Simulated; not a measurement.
# InSe2: one candidate of a structure search

The task: take a trial cell of InSe2 to zero force and stress.

Method: DFT PBE, scalar-relativistic, plane waves, PAW.

## (1) The starting structure

The structure is hexagonal, space group P-6m2 (No. 187). The conventional cell has a = 5.583 Å, b = 5.583 Å, c = 5.824 Å, α = 90.00°, β = 90.00°, γ = 120.00°. Around In (site symmetry -6m2) lie 3 In at 3.22 Å and 6 Se at 3.29 Å. In (site symmetry -6m2) has 3 In at 3.22 Å and 6 Se at 3.37 Å as nearest neighbours. Around Se (site symmetry mm2) lie 6 Se at 2.65 to 2.94 Å and 4 In at 3.29 to 3.37 Å. Se (site symmetry -6m2) is surrounded by 6 Se at 2.79 Å.

As a file:

```
CELL_PARAMETERS angstrom
5.58288 0.00000 0.00000
-2.79144 4.83492 0.00000
0.00000 0.00000 5.82393
ATOMIC_POSITIONS crystal
In 0.00000 0.00000 0.00000
In 0.66667 0.33333 0.00000
Se 0.84203 0.15797 0.50000
Se 0.84203 0.68406 0.50000
Se 0.31594 0.15797 0.50000
Se 0.33333 0.66667 0.50000
```

Recipe of the guess: random cell by space group and Wyckoff sites (P-6m2, No. 187). Lengths come from tabulated atomic sizes and are only a guess.

## (2) Probe: one point on a coarse mesh

input.yaml reads:

```yaml
crystal:
  lattice:
    - [5.58288488, 0.0, 0.0]
    - [-2.79144244, 4.83492013, 0.0]
    - [0.0, 0.0, 5.82392882]
  atoms:
    - { symbol: In, position: [0.0, 0.0, 0.0] }
    - { symbol: In, position: [0.66666667, 0.33333333, 0.0] }
    - { symbol: Se, position: [0.84203072, 0.15796928, 0.5] }
    - { symbol: Se, position: [0.84203072, 0.68406143, 0.5] }
    - { symbol: Se, position: [0.31593857, 0.15796928, 0.5] }
    - { symbol: Se, position: [0.33333333, 0.66666667, 0.5] }
basis:
  ecutwfc: 420
kpoints:
  mp_grid: { grid: [6, 6, 4] }
hamiltonian:
  xc: pbe
scf:
  occupations: { method: gaussian, width: 0.1 }
  lower_state_search: "off"
output:
  forces: true
  stress: true
  eigenvalues: true
```

Run with:

```console
dft run input.yaml --threads 1 --pin off --max-ram 2560MiB --backend cpu --events-out ev --progress --plain --runs-dir out
```

Standard output, shortened:

```text
[...]
SCF converged after 7 iterations
Free energy (F): -33070.536185 eV
[...]
E sigma→0 (E₀):  -33070.532642 eV
Entropy (-TS):   -0.007086 eV (-1.181 meV/atom)
Fermi energy:    8.586200 eV
[...]
--- Forces (eV/Å), atoms counted from 1 ---
  atom   1  In     0.00000000     0.00000000     0.00000000
  atom   2  In    -0.00000000    -0.00000000    -0.00000000
  atom   3  Se    -0.90225996     0.52092003     0.00000000
  atom   4  Se     0.00000000    -1.04184006    -0.00000000
  atom   5  Se     0.90225996     0.52092003     0.00000000
  atom   6  Se     0.00000000     0.00000000     0.00000000
[...]
--- Stress (GPa, compression-positive) ---
        7.033587       0.000000       0.000000
       -0.000000       7.033587       0.000000
        0.000000       0.000000       0.962034
  P = ⅓ Tr σ = 5.0097 GPa (50.097 kbar)
--- Band table (eV; the first three rows and the last of 21) ---
[...]
```

Run time: 6.8 s. Hardware: 1 thread of Intel Xeon 6975P-C (Granite Rapids), shared host; peak memory 0.48 GiB.

The probe gives pressure 5.0 GPa, largest force 1.04 eV/Å, gap on this mesh none (metal). A cheap, loose relaxation comes first.

## (3) Rough relaxation on the coarse mesh

input.yaml: that of step 2 with these lines changed.

```diff
@@ -25 +25,6 @@
   eigenvalues: true
+relax:
+  adjacent_minimum: "off"
+  f_tol: 0.04
+  max_steps: 70
+  cell: { stress_tol: 0.4 }
```

Run with:

```console
dft run input.yaml --threads 1 --pin off --max-ram 2560MiB --backend cpu --events-out ev --progress --plain --runs-dir out
```

Standard output:

```text
Warning: RAYON_NUM_THREADS=1 ignored (pool sized by the plan → 1); use --threads N
Engine: dft, x86_64-unknown-linux-gnu
Pseudopotentials: kind: paw
Pseudopotential: In, paw, valence charge 13, recommended cutoff 420 eV (normal), In.paw
Pseudopotential: Se, paw, valence charge 16, recommended cutoff 420 eV (normal), Se.paw
Functional definition: PBE
  parameter kappa = 0.804
  parameter beta = 0.06672455060314922
  exchange = pbe_x(kappa = kappa, mu = beta*pi^2/3)
  correlation = pbe_c(beta = beta)
Crystal: 6 atoms, lattice volume = 157.204 Å³
Basis set: ecut = 420 eV, 3115 PW (Γ), exchange–correlation on 80×80×80 points (8 copies of the dense FFT grid, shifted against one another)
Bands: 54, of which v1, the nominal top of the filled ones, is band 45 counted from 1 (44 counted from 0)
Symmetry: 12 space group operations
Space group: P-6m2 (ITA 187), of the structure as read, at distance tolerance 5.4e-5 Å
k-points: 21 of 144 (time reversal used)
Non-local potential: In, projectors of the file, l = 0: 2, l = 1: 2, l = 2: 2, l = 3: 2
Non-local potential: Se, projectors of the file, l = 0: 2, l = 1: 2, l = 2: 3, l = 3: 1
PAW form: soft (Blöchl's): semilocal exchange-correlation on the pseudo side does not see the compensation charge
PAW one-centre angular grid: In, 590 points (default); XC on 64 Gauss nodes
PAW one-centre angular grid: Se, 590 points (default); XC on 64 Gauss nodes
Initial density: superposition of atomic densities (neutral atoms: chi_scale 0, normalization atom), corrected by the library's trained network
Initial wavefunctions: pseudopotential atomic-orbital guess
Functional: x = pbe(κ = 0.804, μ = 0.2195149727645171), c = pbe(β = 0.06672455060314922)
SCF iter   1: F=—  HF=-33070.539739 eV  |F-HF|=—  |Δ(HF+E_count)|=         —  Δρ=3.15e-3  dr2=1.78e-2  ethr=1.77e-3  ⟨swp⟩=7.5  Hψ=4487  notcnv=0  defer=2
preconditioner: auto → LDOS  [insulator: Δε(μ)=0.148 eV  Ē_g=12.289 eV  σ=0.100 eV  W_gap=0.69  n_scr=28 (ndim 8)  ℏωp=20.9 eV  f_vac=0.095  D(μ)=1.46/eV (n_scr^D=2)  ε∞_Penn≈3.9  β→1.0]
SCF iter   2: F=—  HF=-33070.537791 eV  |F-HF|=—  |Δ(HF+E_count)|=   1.95e-3  Δρ=1.36e-3  dr2=5.66e-3  ethr=1.98e-5  ⟨swp⟩=2.0  Hψ=1863  notcnv=0  defer=7
SCF iter   3: F=—  HF=-33070.536671 eV  |F-HF|=—  |Δ(HF+E_count)|=   1.12e-3  Δρ=6.16e-4  dr2=1.56e-3  ethr=6.29e-6  ⟨swp⟩=2.0  Hψ=1618  notcnv=0  defer=7
SCF iter   4: F=—  HF=-33070.536223 eV  |F-HF|=—  |Δ(HF+E_count)|=   4.48e-4  Δρ=1.31e-4  dr2=3.68e-5  ethr=1.74e-6  ⟨swp⟩=2.0  Hψ=1329  notcnv=0  defer=7
SCF iter   5: F=—  HF=-33070.536184 eV  |F-HF|=—  |Δ(HF+E_count)|=   3.89e-5  Δρ=5.47e-5  dr2=6.90e-6  ethr=4.09e-8  ⟨swp⟩=2.0  Hψ=1594  notcnv=0  defer=7
SCF iter   6: F=—  HF=-33070.536185 eV  |F-HF|=—  |Δ(HF+E_count)|=   2.56e-7  Δρ=1.18e-5  dr2=2.51e-7  ethr=7.67e-9  ⟨swp⟩=2.0  Hψ=1571  notcnv=0  defer=7
SCF iter   7: F=-33070.536185 eV  HF=-33070.536185 eV  |F-HF|=8.72e-9  |Δ(HF+E_count)|=   1.78e-7  Δρ=2.89e-6  dr2=1.81e-8  ethr=1.11e-10  ⟨swp⟩=8.8  Hψ=5178  notcnv=0
SCF 1 converged in 7 iterations: F = -33070.536185 eV  dr2 = 1.81e-8
relax step   1: F+E_penalty+E_count = -33070.53618483 eV  Δ(F+E_penalty+E_count) = +0.000e0 eV  max|allowed force component| = 1.042e0 eV/Å  Δτ_max = 0.0000 Å  P = +5.010 GPa  Ω = 157.204 Å³  (7 SCF iters, dr2 threshold 1.00e-7 eV, accepted)
Crystal: 6 atoms, lattice volume = 173.130 Å³
Basis set: ecut = 420 eV, 3379 PW (Γ), exchange–correlation on 80×80×80 points (8 copies of the dense FFT grid, shifted against one another)
Initial density: handed on by an earlier stage of this run
Initial wavefunctions: those handed on with the density
iter 1 solved again at ethr=3.32e-4 eV; its pass at ethr=3.10e-3 eV (dr2=2.99e-1 eV) is discarded
SCF iter   1: F=—  HF=-33070.932260 eV  |F-HF|=—  |Δ(HF+E_count)|=         —  Δρ=5.60e-3  dr2=2.99e-1  ethr=3.32e-4  ⟨swp⟩=1.1  Hψ=7132  notcnv=0
preconditioner: auto → LDOS  [insulator: Δε(μ)=0.204 eV  Ē_g=11.802 eV  σ=0.100 eV  W_gap=0.59  n_scr=40 (ndim 8)  ℏωp=20.0 eV  f_vac=0.111  D(μ)=4.09/eV (n_scr^D=20)  ε∞_Penn≈3.9  β→1.0]
SCF iter   2: F=—  HF=-33070.876150 eV  |F-HF|=—  |Δ(HF+E_count)|=   5.61e-2  Δρ=2.26e-3  dr2=1.18e-2  ethr=3.32e-4  ⟨swp⟩=2.8  Hψ=1567  notcnv=0
SCF iter   3: F=—  HF=-33070.875314 eV  |F-HF|=—  |Δ(HF+E_count)|=   8.36e-4  Δρ=1.28e-3  dr2=6.08e-3  ethr=1.31e-5  ⟨swp⟩=2.0  Hψ=2376  notcnv=0  defer=10
SCF iter   4: F=—  HF=-33070.873465 eV  |F-HF|=—  |Δ(HF+E_count)|=   1.85e-3  Δρ=3.18e-4  dr2=2.68e-4  ethr=6.76e-6  ⟨swp⟩=2.2  Hψ=1480  notcnv=0  defer=10
SCF iter   5: F=—  HF=-33070.873344 eV  |F-HF|=—  |Δ(HF+E_count)|=   1.20e-4  Δρ=6.95e-5  dr2=1.65e-5  ethr=2.98e-7  ⟨swp⟩=2.1  Hψ=1600  notcnv=0  defer=10
SCF iter   6: F=—  HF=-33070.873341 eV  |F-HF|=—  |Δ(HF+E_count)|=   3.58e-6  Δρ=3.17e-5  dr2=2.24e-6  ethr=1.84e-8  ⟨swp⟩=2.0  Hψ=2006  notcnv=0  defer=10
SCF iter   7: F=-33070.873340 eV  HF=-33070.873340 eV  |F-HF|=2.80e-9  |Δ(HF+E_count)|=   7.94e-7  Δρ=5.07e-6  dr2=4.09e-8  ethr=6.67e-10  ⟨swp⟩=9.2  Hψ=5673  notcnv=0
SCF 2 converged in 7 iterations: F = -33070.873340 eV  dr2 = 4.09e-8
relax step   2: F+E_penalty+E_count = -33070.87334008 eV  Δ(F+E_penalty+E_count) = -3.372e-1 eV  max|allowed force component| = 2.120e-1 eV/Å  Δτ_max = 0.0455 Å  P = -0.554 GPa  Ω = 173.130 Å³  energy of the carried Pulay correction = -1.972e-3 eV  (7 SCF iters, dr2 threshold 6.00e-7 eV, accepted)
Crystal: 6 atoms, lattice volume = 171.174 Å³
iter 1 solved again at ethr=6.79e-6 eV; its pass at ethr=3.10e-3 eV (dr2=6.11e-3 eV) is discarded
SCF iter   1: F=—  HF=-33070.889890 eV  |F-HF|=—  |Δ(HF+E_count)|=         —  Δρ=9.11e-4  dr2=5.90e-3  ethr=6.79e-6  ⟨swp⟩=2.0  Hψ=5336  notcnv=0
preconditioner: auto → LDOS  [insulator: Δε(μ)=0.267 eV  Ē_g=11.893 eV  σ=0.100 eV  W_gap=0.57  n_scr=40 (ndim 8)  ℏωp=20.1 eV  f_vac=0.107  D(μ)=1.65/eV (n_scr^D=8)  ε∞_Penn≈3.8  β→1.0]
SCF iter   2: F=—  HF=-33070.888998 eV  |F-HF|=—  |Δ(HF+E_count)|=   8.92e-4  Δρ=6.08e-4  dr2=1.58e-3  ethr=6.56e-6  ⟨swp⟩=2.0  Hψ=1371  notcnv=0
SCF iter   3: F=—  HF=-33070.888590 eV  |F-HF|=—  |Δ(HF+E_count)|=   4.08e-4  Δρ=1.90e-4  dr2=1.61e-4  ethr=1.76e-6  ⟨swp⟩=2.1  Hψ=1475  notcnv=0
SCF iter   4: F=—  HF=-33070.888494 eV  |F-HF|=—  |Δ(HF+E_count)|=   9.62e-5  Δρ=3.33e-5  dr2=2.65e-6  ethr=1.79e-7  ⟨swp⟩=2.0  Hψ=1361  notcnv=0
SCF iter   5: F=-33070.888494 eV  HF=-33070.888494 eV  |F-HF|=2.10e-8  |Δ(HF+E_count)|=   5.42e-7  Δρ=1.14e-5  dr2=1.98e-7  ethr=6.67e-10  ⟨swp⟩=7.2  Hψ=5942  notcnv=0
SCF 3 converged in 5 iterations: F = -33070.888494 eV  dr2 = 1.98e-7
relax step   3: F+E_penalty+E_count = -33070.88849444 eV  Δ(F+E_penalty+E_count) = -1.515e-2 eV  max|allowed force component| = 1.301e-1 eV/Å  Δτ_max = 0.0170 Å  P = -0.150 GPa  Ω = 171.174 Å³  energy of the carried Pulay correction = -1.746e-3 eV  (5 SCF iters, dr2 threshold 6.00e-7 eV, accepted)
Crystal: 6 atoms, lattice volume = 170.592 Å³
Basis set: ecut = 420 eV, 3367 PW (Γ), exchange–correlation on 80×80×80 points (8 copies of the dense FFT grid, shifted against one another)
iter 1 solved again at ethr=2.36e-6 eV; its pass at ethr=3.10e-3 eV (dr2=2.12e-3 eV) is discarded
SCF iter   1: F=—  HF=-33070.894224 eV  |F-HF|=—  |Δ(HF+E_count)|=         —  Δρ=7.78e-4  dr2=1.96e-3  ethr=2.36e-6  ⟨swp⟩=2.0  Hψ=5045  notcnv=0
preconditioner: auto → LDOS  [insulator: Δε(μ)=0.275 eV  Ē_g=11.902 eV  σ=0.100 eV  W_gap=0.58  n_scr=40 (ndim 8)  ℏωp=20.1 eV  f_vac=0.107  D(μ)=1.68/eV (n_scr^D=8)  ε∞_Penn≈3.9  β→1.0]
SCF iter   2: F=—  HF=-33070.894399 eV  |F-HF|=—  |Δ(HF+E_count)|=   1.75e-4  Δρ=6.88e-4  dr2=2.07e-3  ethr=2.18e-6  ⟨swp⟩=2.1  Hψ=2173  notcnv=0
SCF iter   3: F=—  HF=-33070.893774 eV  |F-HF|=—  |Δ(HF+E_count)|=   6.25e-4  Δρ=7.25e-5  dr2=7.80e-6  ethr=2.18e-6  ⟨swp⟩=2.0  Hψ=1365  notcnv=0
SCF iter   4: F=—  HF=-33070.893723 eV  |F-HF|=—  |Δ(HF+E_count)|=   5.08e-5  Δρ=1.41e-5  dr2=4.12e-7  ethr=6.67e-10  ⟨swp⟩=7.8  Hψ=6142  notcnv=0
SCF iter   5: F=-33070.893723 eV  HF=-33070.893723 eV  |F-HF|=6.42e-9  |Δ(HF+E_count)|=   2.36e-7  Δρ=3.78e-6  dr2=2.41e-8  ethr=4.58e-10  ⟨swp⟩=3.0  Hψ=4242  notcnv=0
SCF 4 converged in 5 iterations: F = -33070.893723 eV  dr2 = 2.41e-8
relax step   4: F+E_penalty+E_count = -33070.89372328 eV  Δ(F+E_penalty+E_count) = -5.229e-3 eV  max|allowed force component| = 2.679e-3 eV/Å  Δτ_max = 0.0212 Å  P = -0.016 GPa  Ω = 170.592 Å³  energy of the carried Pulay correction = -1.678e-3 eV  (5 SCF iters, dr2 threshold 6.00e-7 eV, accepted)
Initial wavefunctions: pseudopotential atomic-orbital guess (no wavefunctions were taken with the density)
iter 1 solved again at ethr=1.02e-7 eV; its pass at ethr=3.10e-3 eV (dr2=9.19e-5 eV) is discarded
SCF iter   1: F=—  HF=-33070.873954 eV  |F-HF|=—  |Δ(HF+E_count)|=         —  Δρ=9.16e-4  dr2=6.30e-5  ethr=1.02e-7  ⟨swp⟩=3.0  Hψ=7275  notcnv=0
preconditioner: auto → LDOS  [insulator: Δε(μ)=0.274 eV  Ē_g=11.903 eV  σ=0.100 eV  W_gap=0.65  n_scr=40 (ndim 8)  ℏωp=20.1 eV  f_vac=0.107  D(μ)=1.81/eV (n_scr^D=8)  ε∞_Penn≈3.9  β→1.0]
SCF iter   2: F=—  HF=-33070.895084 eV  |F-HF|=—  |Δ(HF+E_count)|=   2.11e-2  Δρ=8.67e-5  dr2=3.59e-5  ethr=7.00e-8  ⟨swp⟩=3.0  Hψ=1708  notcnv=0
SCF iter   3: F=—  HF=-33070.895038 eV  |F-HF|=—  |Δ(HF+E_count)|=   4.61e-5  Δρ=4.28e-5  dr2=2.77e-6  ethr=3.99e-8  ⟨swp⟩=2.0  Hψ=1305  notcnv=0
SCF iter   4: F=—  HF=-33070.895082 eV  |F-HF|=—  |Δ(HF+E_count)|=   4.47e-5  Δρ=1.16e-5  dr2=2.85e-7  ethr=3.08e-9  ⟨swp⟩=2.0  Hψ=1759  notcnv=0
SCF iter   5: F=—  HF=-33070.895082 eV  |F-HF|=—  |Δ(HF+E_count)|=  9.24e-10  Δρ=3.15e-6  dr2=2.06e-8  ethr=3.17e-10  ⟨swp⟩=2.0  Hψ=2074  notcnv=0
SCF iter   6: F=-33070.895082 eV  HF=-33070.895082 eV  |F-HF|=6.48e-10  |Δ(HF+E_count)|=   2.67e-8  Δρ=6.61e-7  dr2=1.23e-9  ethr=4.27e-12  ⟨swp⟩=4.6  Hψ=4204  notcnv=0
SCF 5 converged in 6 iterations: F = -33070.895082 eV  dr2 = 1.23e-9
relax step   5: F+E_penalty+E_count = -33070.89508236 eV  Δ(F+E_penalty+E_count) = -1.359e-3 eV  max|allowed force component| = 2.668e-3 eV/Å  Δτ_max = 0.0000 Å  P = -0.024 GPa  Ω = 170.592 Å³  stress off target by 2.49e-2 GPa  SCF on the basis re-selected at this cell (its energy is not comparable with the rows above)  (6 SCF iters)
basis re-selected at this cell: Δ(F+E_penalty+E_count) = -1.359e-3 eV, ΔP = -0.009 GPa vs the last step (what re-selecting the basis moved, of the pressure what is left beyond the Pulay correction that the steps carried, after the strain that the cell walked since its last selection, with what the two solves' SCF thresholds leave and, on support functions, any second-order correction that the steps lacked; it is no measure of the basis error at this ecutwfc). This SCF's stress stands 2.49e-2 GPa from its target on what of the cell is left free (relax.cell.stress_tol is 4.00e-1 GPa) and its largest allowed force component is 2.67e-3 eV/Å (relax.f_tol is 4.00e-2 eV/Å): within both
SCF converged after 6 iterations
Free energy (F): -33070.895082 eV
Harris-Foulkes:  -33070.895082 eV  (|F-HF|=6.48e-10)
Internal energy: -33070.886135 eV  (E = F + TS)
E sigma→0 (E₀):  -33070.890609 eV
Entropy (-TS):   -0.008947 eV (-1.491 meV/atom)
Fermi energy:    7.594120 eV
--- Per-component energies (eV) ---
  E_band       = -1710.714208
  E_kinetic    = 944.799671
  E_local      = -13586.846776  (includes V_loc(G=0)·N_el)
  E_nonlocal   = -1645.666605
  E_hartree    = 6443.245750
  E_xc         = -845.895875
  E_vxc        = -588.095080  (∫ρ·V_xc dr)
  E_paw        = -15948.076179  (= ΣΔE_a)
  E_vpaw       = 278.604665  (= ΣTr[D̂ρ^β])
  E_aug_tail   = -0.002389  (compensation charges beyond the density's cutoff)
  E_ewald      = -8432.443732
  E_smearing   = -0.008947  (= −TS)
  E_closure    = 0.000000  (closes the sum)
  Σ components = -33070.895082   (vs F -33070.895082, Δ=0.00e0)
--- Forces (eV/Å), atoms counted from 1 ---
  atom   1  In     0.00000000    -0.00000000    -0.00000000
  atom   2  In     0.00000000     0.00000000     0.00000000
  atom   3  Se    -0.00231036     0.00133389     0.00000000
  atom   4  Se     0.00000000    -0.00266778     0.00000000
  atom   5  Se     0.00231036     0.00133389    -0.00000000
  atom   6  Se     0.00000000    -0.00000000     0.00000000
  max |Σ_I F_I| component: 3.73e-17 eV/Å
--- Stress (GPa, compression-positive) ---
       -0.024900       0.000000       0.000000
        0.000000      -0.024900       0.000000
        0.000000       0.000000      -0.023272
  P = ⅓ Tr σ = -0.0244 GPa (-0.244 kbar)
--- Band table (eV; the first three rows and the last of 21) ---
  k-point 0: bands = ["-40.8991", "-40.8987", "-40.8987", "-40.8874", "-40.8874", "-40.8804", "-40.7386", "-40.7338", "-40.7338", "-40.7287", "-40.7287", "-40.7271", "-40.6828", "-40.6754", "-40.6754", "-40.4793", "-40.4793", "-40.2352", "-40.2352", "-40.1539", "-7.7964", "-6.9567", "-6.9567", "-6.9165", "-6.9165", "-6.8876", "-6.8651", "-6.8651", "-6.8377", "-6.8377", "-6.8292", "-4.5320", "-4.5320", "-4.1429", "0.9522", "1.4515", "1.4515", "1.9733", "2.5742", "6.0746", "6.0746", "6.2787", "6.7029", "8.2468", "8.2468", "8.5224", "8.5224", "8.5348", "9.5948", "11.1766", "11.1766", "11.2552", "11.2552", "12.7210"]
  k-point 1: bands = ["-40.8991", "-40.8987", "-40.8987", "-40.8874", "-40.8874", "-40.8803", "-40.7386", "-40.7338", "-40.7338", "-40.7287", "-40.7287", "-40.7271", "-40.6828", "-40.6754", "-40.6754", "-40.4793", "-40.4793", "-40.2352", "-40.2352", "-40.1539", "-7.7585", "-6.9561", "-6.9561", "-6.9264", "-6.9264", "-6.9162", "-6.8650", "-6.8650", "-6.8384", "-6.8384", "-6.8255", "-4.5071", "-4.5071", "-4.1422", "0.9264", "0.9896", "1.4653", "1.4653", "4.2468", "5.5831", "5.5831", "5.7243", "6.6679", "8.5379", "8.5435", "8.5435", "9.1570", "9.1570", "10.4889", "10.4889", "10.8782", "10.9507", "11.1867", "11.1867"]
  k-point 2: bands = ["-40.8991", "-40.8987", "-40.8987", "-40.8874", "-40.8874", "-40.8803", "-40.7386", "-40.7338", "-40.7338", "-40.7287", "-40.7287", "-40.7271", "-40.6828", "-40.6754", "-40.6754", "-40.4793", "-40.4793", "-40.2352", "-40.2352", "-40.1539", "-7.7172", "-6.9548", "-6.9548", "-6.9482", "-6.9368", "-6.9368", "-6.8648", "-6.8648", "-6.8391", "-6.8391", "-6.8217", "-4.4822", "-4.4822", "-4.1415", "0.4730", "1.0296", "1.4791", "1.4791", "5.2475", "5.2475", "5.3189", "5.6021", "6.9356", "8.5409", "8.5681", "8.5681", "8.8569", "10.0486", "10.0486", "10.0622", "10.0622", "11.1874", "11.1874", "12.7224"]
  k-point 20: bands = ["-40.8975", "-40.8942", "-40.8942", "-40.8884", "-40.8884", "-40.8883", "-40.7360", "-40.7360", "-40.7332", "-40.7293", "-40.7281", "-40.7281", "-40.6791", "-40.6791", "-40.6755", "-40.4795", "-40.4795", "-40.2352", "-40.2352", "-40.1539", "-7.0300", "-6.9623", "-6.9614", "-6.9613", "-6.9167", "-6.9164", "-6.8324", "-6.8324", "-6.8292", "-6.7835", "-6.2043", "-6.2000", "-5.8327", "-3.7657", "1.8792", "1.8808", "3.1290", "3.1291", "4.2546", "5.3224", "5.3235", "5.3726", "6.6420", "6.8903", "6.8908", "7.8325", "8.0467", "8.0469", "9.0091", "10.3507", "10.3526", "10.4435", "10.4444", "13.9731"]
--- Relaxed structure (4 steps of the walk, 4 accepted, 1 SCFs on fresh bases) ---
  F+E_penalty+E_count = -33070.89508236 eV   max|allowed force component| = 2.668e-3 eV/Å   (the final SCF, on the basis selected at the relaxed cell)
  cell:  # Å, volume = 170.5916 Å³
    - [5.809326931444639, 0.0, -1.195351773395076e-33]
    - [-2.9046634657223196, 5.031024701520158, 3.826515256427742e-18]
    - [-1.2469617043047527e-33, 4.6092493520372656e-18, 5.836808578370856]
  atoms:
    - { symbol: In, position: [-2.1719155848148008e-17, -2.503041325983768e-17, 4.5818286985175796e-34] }
    - { symbol: In, position: [0.6666666666666666, 0.33333333333333326, -5.7777898331617076e-34] }
    - { symbol: Se, position: [0.8333772586332737, 0.16662274136672608, 0.5] }
    - { symbol: Se, position: [0.8333772586332739, 0.6667545172665478, 0.5] }
    - { symbol: Se, position: [0.3332454827334522, 0.16662274136672608, 0.5] }
    - { symbol: Se, position: [0.33333333333333326, 0.6666666666666665, 0.5] }
```

Wall time 49 s (1 thread of Intel Xeon 6975P-C (Granite Rapids), shared host); peak memory 0.53 GiB.

Step by step:

| step | energy from step 1 (eV/cell) | largest force component (eV/Å) | pressure (GPa) | volume (Å³) |
| --- | --- | --- | --- | --- |
| 1 | 0.0000 | 1.0418 | 5.01 | 157.20 |
| 2 | -0.3372 | 0.2120 | -0.55 | 173.13 |
| 3 | -0.3523 | 0.1301 | -0.15 | 171.17 |
| 4 | -0.3575 | 0.0027 | -0.02 | 170.59 |
| 5 | -0.3589 | 0.0027 | -0.02 | 170.59 |

Step 1 is the start. Step 5 repeats the geometry before it on a plane-wave basis chosen anew for that cell, so its energy need not be comparable with the rows above.

|  | before | after | change |
| --- | --- | --- | --- |
| a (Å) | 5.583 | 5.809 | +4.1 % |
| b (Å) | 5.583 | 5.809 | +4.1 % |
| c (Å) | 5.824 | 5.837 | +0.2 % |
| volume (Å³/atom) | 26.20 | 28.43 | +8.5 % |
| shortest distance (Å) | 2.646 | 2.904 | +9.8 % |
| space group (0.01 Å) | P-6m2 | P6/mmm | changed |


[end of part 1 of 2]
